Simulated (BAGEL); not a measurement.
# ROHF/aug-cc-pVDZ (density fitting with qzvpp-jkfit) run of CHBrF (SMILES F[CH]Br)

What is the vertical doublet–quartet gap of CHBrF at ROHF/aug-cc-pVDZ (density fitting with qzvpp-jkfit)? 

Program for the calculation: BAGEL 1.2.2.

9 further runs of the same task are left out: 9 set aside as unsound or not needed.

## 1. Starting point

The species is CHBrF (4 atoms), meant as a doublet with charge 0. SMILES: `F[CH]Br`. The coordinates come from a PBE0-D4/def2-TZVP relaxation.

Bond lengths: F1–C2 1.322 Å, C2–Br3 1.863 Å, C2–H4 1.086 Å. Angles: F1–C2–Br3 115.3°, F1–C2–H4 114.5°, Br3–C2–H4 116.6°.

## 2. A single-point energy at ROHF/aug-cc-pVDZ (density fitting with qzvpp-jkfit)

The input, input.json:

```json
{ "bagel" : [

{
  "title" : "molecule",
  "basis" : "aug-cc-pvdz.json",
  "df_basis" : "qzvpp-jkfit",
  "angstrom" : "true",
  "geometry" : [
    { "atom" : "F", "xyz" : [   -0.273300,   -1.047600,    0.789100 ] },
    { "atom" : "C", "xyz" : [    0.224500,   -0.188500,   -0.084400 ] },
    { "atom" : "Br", "xyz" : [   -1.030200,    0.869300,   -0.965500 ] },
    { "atom" : "H", "xyz" : [    1.134400,    0.306500,    0.240500 ] }
  ]
},
{
  "title" : "rohf",
  "nopen" : 1
},
{
  "title" : "print",
  "file" : "orbitals.molden",
  "orbitals" : "true"
}

]}
```

The basis set aug-cc-pVDZ is read from a file made from the Basis Set Exchange's data (not shown).

Launch:

```bash
$ BAGEL_NUM_THREADS=1 BAGEL input.json > input.out
```

Output:

```text
* using 1 threads per process

  ===============================================================
  ===============================================================

  *** Geometry ***

  { "atom" : "F", "xyz" : [     -0.516462,     -1.979677,      1.491183 ] },
  { "atom" : "C", "xyz" : [      0.424244,     -0.356213,     -0.159493 ] },
  { "atom" : "Br", "xyz" : [     -1.946796,      1.642739,     -1.824531 ] },
  { "atom" : "H", "xyz" : [      2.143705,      0.579201,      0.454479 ] },

  Number of auxiliary basis functions:      436

  Since a DF basis is specified, we compute 2- and 3-index integrals:
    o Being stored without compression. Storage requirement is 0.029 GB

  Number of basis functions:       91
  Number of electrons      :       51

    * METHOD: MOLECULE                             0.22

  *** Open-shell HF ***

  === Nuclear Repulsion ===
   155.4147239729

      * DIIS with orbital gradients will be used.

  === ROHF iteration (aug-cc-pvdz.json) ===
      0      -2710.08400223          0.02509393           0.14
      1      -2710.16926695          0.01954448           0.13
      2      -2710.20307668          0.01131545           0.13
      3      -2710.22547874          0.00184929           0.13
      4      -2710.22658789          0.00064927           0.13
      5      -2710.22693448          0.00026291           0.14
      6      -2710.22700531          0.00005203           0.13
      7      -2710.22704591          0.00002175           0.14
      8      -2710.22705048          0.00001013           0.13
      9      -2710.22705157          0.00000455           0.13
     10      -2710.22705187          0.00000195           0.13
     11      -2710.22705191          0.00000099           0.13
     12      -2710.22705185          0.00000043           0.13
     13      -2710.22705182          0.00000016           0.13
     14      -2710.22705180          0.00000006           0.13
     15      -2710.22705181          0.00000003           0.14
     16      -2710.22705181          0.00000002           0.14
     17      -2710.22705181          0.00000001           0.14
    * SCF iteration converged.

    * S^2 (ROHF) is 0.7500

    * Permanent dipole moment:
           (   -0.487927,    -0.242742,    -0.011814) a.u.

    * METHOD: ROHF                                 2.63

    * METHOD: PRINT                                0.02

  ===============================================================
```

Wall time 3 s (1 thread of Arm Neoverse V1, shared host); peak memory 0.12 GiB.

## 3. The quartet

input.json, as its differences from that of step 2:

```diff
@@ -6,3 +6,3 @@
   "df_basis" : "qzvpp-jkfit",
-  "angstrom" : "true",
+  "angstrom" : true,
   "geometry" : [
@@ -16,3 +16,4 @@
   "title" : "rohf",
-  "nopen" : 1
+  "charge" : 0,
+  "nopen" : 3
 },
@@ -21,3 +22,3 @@
   "file" : "orbitals.molden",
-  "orbitals" : "true"
+  "orbitals" : true
 }
```

The basis set aug-cc-pVDZ is read from a file made from the Basis Set Exchange's data (not shown).

Launch:

```bash
$ BAGEL_NUM_THREADS=1 BAGEL input.json > input.out
```

Output:

```text
* using 1 threads per process

  ===============================================================
  ===============================================================

  *** Geometry ***

  { "atom" : "F", "xyz" : [     -0.516462,     -1.979677,      1.491183 ] },
  { "atom" : "C", "xyz" : [      0.424244,     -0.356213,     -0.159493 ] },
  { "atom" : "Br", "xyz" : [     -1.946796,      1.642739,     -1.824531 ] },
  { "atom" : "H", "xyz" : [      2.143705,      0.579201,      0.454479 ] },

  Number of auxiliary basis functions:      436

  Since a DF basis is specified, we compute 2- and 3-index integrals:
    o Being stored without compression. Storage requirement is 0.029 GB

  Number of basis functions:       91
  Number of electrons      :       51

    * METHOD: MOLECULE                             0.21

  *** Open-shell HF ***

  === Nuclear Repulsion ===
   155.4147239729

      * DIIS with orbital gradients will be used.

  === ROHF iteration (aug-cc-pvdz.json) ===
      0      -2709.79322163          0.02780894           0.13
      1      -2709.91407939          0.02284829           0.13
      2      -2709.96623688          0.01243890           0.13
      3      -2709.99529996          0.00237899           0.14
      4      -2709.99753752          0.00100107           0.14
      5      -2709.99829299          0.00051836           0.14
      6      -2709.99857426          0.00024604           0.14
      7      -2709.99867444          0.00012893           0.14
      8      -2709.99870353          0.00007130           0.14
      9      -2709.99871253          0.00004187           0.14
     10      -2709.99871467          0.00002263           0.14
     11      -2709.99871542          0.00001206           0.15
     12      -2709.99871516          0.00000585           0.15
     13      -2709.99871550          0.00000360           0.14
     14      -2709.99871568          0.00000302           0.14
     15      -2709.99871581          0.00000283           0.14
     16      -2709.99871583          0.00000265           0.14
     17      -2709.99871588          0.00000236           0.14
     18      -2709.99871593          0.00000214           0.14
     19      -2709.99871598          0.00000192           0.15
     20      -2709.99871605          0.00000158           0.15
     21      -2709.99871606          0.00000128           0.14
     22      -2709.99871606          0.00000095           0.14
     23      -2709.99871606          0.00000063           0.14
     24      -2709.99871608          0.00000046           0.14
     25      -2709.99871609          0.00000036           0.14
     26      -2709.99871609          0.00000023           0.14
     27      -2709.99871610          0.00000015           0.14
     28      -2709.99871610          0.00000011           0.14
     29      -2709.99871610          0.00000009           0.14
     30      -2709.99871610          0.00000006           0.14
     31      -2709.99871610          0.00000004           0.14
     32      -2709.99871610          0.00000003           0.15
     33      -2709.99871610          0.00000002           0.15
     34      -2709.99871610          0.00000002           0.14
     35      -2709.99871610          0.00000001           0.14
     36      -2709.99871610          0.00000001           0.14
    * SCF iteration converged.

    * S^2 (ROHF) is 3.7500

    * Permanent dipole moment:
           (   -0.204027,    -0.360948,     0.126211) a.u.

    * METHOD: ROHF                                 5.44

    * METHOD: PRINT                                0.02

  ===============================================================
```

It took 6 s on 1 thread of Arm Neoverse V1, shared host; peak memory 0.12 GiB.

## 4. Results

At ROHF/aug-cc-pVDZ (density fitting with qzvpp-jkfit):

```
                                        quantity           value
                           doublet: total energy  -2710.22705 Eh
                          doublet: dipole moment          1.39 D
                                   doublet: ⟨S²⟩           0.750
                           quartet: total energy  -2709.99872 Eh
                          quartet: dipole moment          1.10 D
                                   quartet: ⟨S²⟩           3.750
vertical energy of the quartet above the doublet        6.213 eV
```

At this shape the quartet lies 6.21 eV (599 kJ/mol) above the doublet.
